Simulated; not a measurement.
Debugging a single point from an input written key by key of CH4ClNSi2, SMILES N#C[SiH2][SiH2]Cl (Python API).

`ch4clnsi2.yaml`
```yaml
crystal:
  periodic: [false, false, false]
  atoms:
    - { symbol: "N", position_ang: [2.1907, -1.9634, 1.308] }
    - { symbol: C, position_ang: [1.6681, -1.041, 0.7021] }
    - { symbol: Si, position_ang: [0.8612, 0.3726, -0.2608] }
    - { symbol: Si, position_ang: [-1.2953, 0.0716, -0.0651] }
    - { symbol: Cl, position_ang: [-2.3957, 1.5255, -1.0734] }
    - { symbol: H, position_ang: [1.2961, 1.7086, 0.3173] }
    - { symbol: H, position_ang: [1.3425, 0.3592, -1.675] }
    - { symbol: H, position_ang: [-1.7625, -1.2137, -0.6675] }
    - { symbol: H, position_ang: [-1.8167, 0.1343, 1.3973] }
basis:
  gaussian: def2-SVP
hamiltonian:
  xc: pbe
output:
  forces: true
```

Script `deck_ch4clnsi2.py`:
```python
"""CH4ClNSi2 through the session interface."""

import dft as az
import numpy as np

session = az.Session.from_deck("ch4clnsi2.yaml")
r = session.plan(threads=1).execute().report

print(f"E = {r['free_energy_ev']:.6f} eV = {r['free_energy_ev'] / 27.211386246:.7f} Ha")
print("converged:", r["converged"], " doubts:", r["published_state_doubts"] or "none")
symbols = ["N", "C", "Si", "Si", "Cl", "H", "H", "H", "H"]
field = r["mean_field"]
print("<S^2> =", round(abs(field["state"]["spin_squared"]), 4), " all-electron relativity setting:", field["relativity"])
print("passes:", field["passes"])
if "symmetry" in field:
    print("occupied orbitals by irrep:", field["symmetry"]["occupied"])

forces = np.array(r["forces_ev_ang"])
print("largest force", round(float(np.linalg.norm(forces, axis=1).max()), 4), "eV/A, rms", round(float(np.sqrt((forces ** 2).mean())), 4))
charges = r["charge_distribution"]
dipole = np.array(charges["dipole_moment_e_ang"]) * 4.803205
print("dipole (D): {:.3f} {:.3f} {:.3f}, length {:.3f}".format(*dipole, np.linalg.norm(dipole)))
print("atom  Mulliken   Lowdin")
for symbol, m, l in zip(symbols, charges["mulliken_charges_e"], charges["lowdin_charges_e"]):
    print(f"{symbol:4s} {m:9.3f} {l:8.3f}")
```

Output of `python deck_ch4clnsi2.py`:
```text
Traceback (most recent call last):
  File "deck_ch4clnsi2.py", line 6, in <module>
    session = az.Session.from_deck("ch4clnsi2.yaml")
dft.RefusalError: YAML parse error: error: line 14 column 13: expected mapping start
  --> <input>:14:13
   |
12 |     - { symbol: H, position_ang: [-1.8167, 0.1343, 1.3973] }
13 | basis:
14 |   gaussian: def2-SVP
   |             ^ expected mapping start
15 | hamiltonian:
16 |   xc: pbe
   |
```

Why does it end like this?

The fault: basis as plain word. The change:

```diff
--- ch4clnsi2.yaml
+++ ch4clnsi2.yaml
@@ -14 +14 @@
-  gaussian: def2-SVP
+  gaussian: { orbitals: def2-SVP }
```

The mended script runs so:

`python deck_ch4clnsi2.py` gives:
```text
E = -30842.929449 eV = -1133.4567512 Ha
converged: True  doubts: none
<S^2> = 0.0  all-electron relativity setting: none
passes: {'evaluations': 16, 'products': 11}
occupied orbitals by irrep: [{'A': 31}, {'A': 31}]
largest force 4.5629 eV/A, rms 1.4239
dipole (D): -0.632 1.489 -1.055, length 1.931
atom  Mulliken   Lowdin
N       -0.044    0.115
C       -0.229   -0.299
Si       0.230    0.204
Si       0.305    0.086
Cl      -0.229    0.071
H        0.002   -0.032
H        0.003   -0.032
H       -0.020   -0.059
H       -0.019   -0.053
```

Total energies depend on the basis set; only differences at equal settings carry meaning. The geometry is a force-field or estimated start, not a minimum of this method, and the basis set is short of its limit. The Löwdin charges here are taken after orthogonalising the functions within each atom; they differ from plain Löwdin charges, and their signs can be unphysical. The whole script took 2.8 s on 1 thread of Arm Neoverse V2, with other jobs on the host, peak memory 0.19 GiB.
